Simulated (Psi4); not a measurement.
**GaCl3 (gallium trichloride (monomer)) at BP86/cc-pVTZ-DK (sfX2C, sweep point 2)**

What is the vertical electron affinity of GaCl3 (gallium trichloride (monomer)) at BP86/cc-pVTZ-DK (sfX2C, sweep point 2)? 

The calculation is run with Psi4 1.11.

### 1 The molecule

The species is GaCl3 (4 atoms), meant as a singlet with charge 0. SMILES: `[Cl][Ga]([Cl])[Cl]`. Geometry: relaxed at PBE0-D4/def2-TZVP.

Bond lengths: Cl1–Ga2 2.112 Å, Ga2–Cl3 2.112 Å, Ga2–Cl4 2.112 Å. Angles: Cl1–Ga2–Cl3 120.0°, Cl1–Ga2–Cl4 120.0°, Cl3–Ga2–Cl4 120.0°.

### 2 A single-point energy at BP86/cc-pVTZ-DK (sfX2C, sweep point 2)

File cl3ga.inp:

```
memory 1600 MB

molecule {
  0 1
  Cl     1.63782563     0.70184428     3.56685806
  Ga     0.02607822    -0.02853486    -0.00963760
  Cl    -0.17064227    -3.77000362    -1.38252363
  Cl    -1.38838178     2.98255474    -2.21305826
  units bohr
  symmetry c1
}

set {
  basis cc-pVTZ-DK
  puream true
  scf_type pk
  dft_radial_points 99
  dft_spherical_points 590
  relativistic x2c
}

E, wfn = energy('bp86', return_wfn=True)
print_variables()
```

Run with:

```bash
$ psi4 cl3ga.inp cl3ga.out -n 1
```

cl3ga.out:

```text
[...]
  Running in c1 symmetry.
[...]
  Nuclear repulsion =  521.658164644787121
[...]
  Multiplicity = 1
[...]
  Nalpha       = 41
  Nbeta        = 41
[...]
    Number of basis functions: 145
[...]
    WARNING: The X2C and Dirac Hamiltonians have substatially different eigenvalues!
             This is probably caused by the recontraction of the basis set.
[...]
   @RKS iter   1: -3327.60808454425569   -1.18393e+00   1.60084e-02 ADIIS/DIIS
[...]
   @RKS iter   9: -3329.40867876320044   -1.13118e-08   4.42297e-08 DIIS
[...]
    Orbital Energies [Eh]
    ---------------------
    Doubly Occupied:
       1A   -375.839660     2A   -101.122436     3A   -101.122433
       4A   -101.122427     5A    -46.516905     6A    -40.523295
       7A    -40.519274     8A    -40.519274     9A     -9.269827
      10A     -9.269825    11A     -9.269819    12A     -7.031662
      13A     -7.031661    14A     -7.031656    15A     -7.025559
      16A     -7.025556    17A     -7.025550    18A     -7.024430
      19A     -7.024428    20A     -7.024422    21A     -5.532316
      22A     -3.728702    23A     -3.720143    24A     -3.720143
      25A     -0.819458    26A     -0.815135    27A     -0.815133
      28A     -0.798322    29A     -0.798320    30A     -0.766791
      31A     -0.747242    32A     -0.747235    33A     -0.459401
      34A     -0.370555    35A     -0.370548    36A     -0.334867
[...]
  @RKS Final Energy: -3329.40867876320044
   => Energetics <=
    Nuclear Repulsion Energy =            521.6581646447871208
    One-Electron Energy =               -5659.1238616719801939
    Two-Electron Energy =                1969.8085065024476989
    DFT Exchange-Correlation Energy =    -161.7514882384546979
    Empirical Dispersion Energy =           0.0000000000000000
    VV10 Nonlocal Energy =                  0.0000000000000000
    Total Energy =                      -3329.4086787632004416
[...]
 Multipole Moments:
 ------------------------------------------------------------------------------------
     Multipole            Electronic (a.u.)      Nuclear  (a.u.)        Total (a.u.)
 ------------------------------------------------------------------------------------
 L = 1.  Multiply by 2.5417464519 to convert [e a0] to [Debye]
 Dipole X            :         -0.0004325            0.0002860           -0.0001464
 Dipole Y            :         -0.0000141           -0.0000000           -0.0000141
 Dipole Z            :         -0.0002016            0.0000953           -0.0001063
 Magnitude           :                                                    0.0001815
[...]
```

Wall time 94 s (1 thread of Intel Xeon 6975P-C (Granite Rapids), shared host); peak memory 2 GiB.

### 3 The doublet anion

File input.in:

```
memory 1.6 GB

molecule m {
  -1 2
  Cl     1.63782563     0.70184428     3.56685806
  Ga     0.02607822    -0.02853486    -0.00963760
  Cl    -0.17064227    -3.77000362    -1.38252363
  Cl    -1.38838178     2.98255474    -2.21305826
  units bohr
  symmetry c1
}

set basis cc-pVTZ-DK
set reference uks
set puream true
set scf_type pk
set dft_radial_points 99
set dft_spherical_points 590
set maxiter 100
set relativistic x2c

energy("bp86")
print_variables()
```

Run with:

```bash
$ psi4 -n 1 input.in input.out
```

input.out:

```text
[...]
  Running in c1 symmetry.
[...]
  Nuclear repulsion =  521.658164644787121
[...]
  Multiplicity = 2
[...]
  Nalpha       = 42
  Nbeta        = 41
[...]
    Number of basis functions: 145
[...]
    WARNING: The X2C and Dirac Hamiltonians have substatially different eigenvalues!
             This is probably caused by the recontraction of the basis set.
[...]
   @UKS iter   1: -3327.45461015275669   -1.03046e+00   1.63690e-02 DIIS/ADIIS
[...]
   @UKS iter  11: -3329.42914727442758   -5.31004e-08   3.42588e-07 DIIS
[...]
   @S^2 Observed:                7.517065349E-01
[...]
    Orbital Energies [Eh]
    ---------------------
    Alpha Occupied:
       1A   -375.592798     2A   -100.905414     3A   -100.905410
       4A   -100.905408     5A    -46.272205     6A    -40.276945
       7A    -40.275207     8A    -40.275207     9A     -9.055882
      10A     -9.055878    11A     -9.055876    12A     -6.816124
      13A     -6.816122    14A     -6.816121    15A     -6.812191
      16A     -6.812186    17A     -6.812185    18A     -6.811204
      19A     -6.811199    20A     -6.811198    21A     -5.286859
      22A     -3.480238    23A     -3.476463    24A     -3.476463
      25A     -0.595161    26A     -0.589074    27A     -0.589070
      28A     -0.554114    29A     -0.554112    30A     -0.541081
      31A     -0.529460    32A     -0.529455    33A     -0.252314
      34A     -0.168014    35A     -0.168008    36A     -0.137699
[...]
  @UKS Final Energy: -3329.42914727442758
   => Energetics <=
    Nuclear Repulsion Energy =            521.6581646447871208
    One-Electron Energy =               -5677.2336546965616435
    Two-Electron Energy =                1988.1952423838019968
    DFT Exchange-Correlation Energy =    -162.0488996064545688
    Empirical Dispersion Energy =           0.0000000000000000
    VV10 Nonlocal Energy =                  0.0000000000000000
    Total Energy =                      -3329.4291472744275779
[...]
 Multipole Moments:
 ------------------------------------------------------------------------------------
     Multipole            Electronic (a.u.)      Nuclear  (a.u.)        Total (a.u.)
 ------------------------------------------------------------------------------------
 L = 1.  Multiply by 2.5417464519 to convert [e a0] to [Debye]
 Dipole X            :         -0.0000485            0.0002860            0.0002375
 Dipole Y            :         -0.0000205           -0.0000000           -0.0000205
 Dipole Z            :         -0.0002610            0.0000953           -0.0001656
 Magnitude           :                                                    0.0002903
[...]
```

Run time: 1.7 min. Hardware: 1 thread of Intel Xeon 6975P-C (Granite Rapids), shared host; peak memory 2 GiB.

### 4 Summary of results

At BP86/cc-pVTZ-DK (sfX2C, sweep point 2):

```
                                         quantity           value
                      singlet GaCl3: total energy  -3329.40868 Eh
                     singlet GaCl3: dipole moment          0.00 D
                       singlet GaCl3: HOMO energy        -8.12 eV
                       singlet GaCl3: LUMO energy        -3.22 eV
                     singlet GaCl3: HOMO–LUMO gap         4.90 eV
                      doublet anion: total energy  -3329.42915 Eh
doublet anion: HOMO energy (highest over α and β)         2.05 eV
 doublet anion: LUMO energy (lowest over α and β)         2.59 eV
                              doublet anion: ⟨S²⟩           0.752
vertical electron affinity (to the doublet anion)        0.557 eV
```

In words: At fixed nuclei the extra electron is bound by 0.56 eV (53.7 kJ/mol). The basis has no diffuse functions, so the error can be as large as this value. The HOMO (doublet anion) lies at positive energy, 2.05 eV, as semi-local functionals often give for anions; only total energies tell whether the electron is bound.
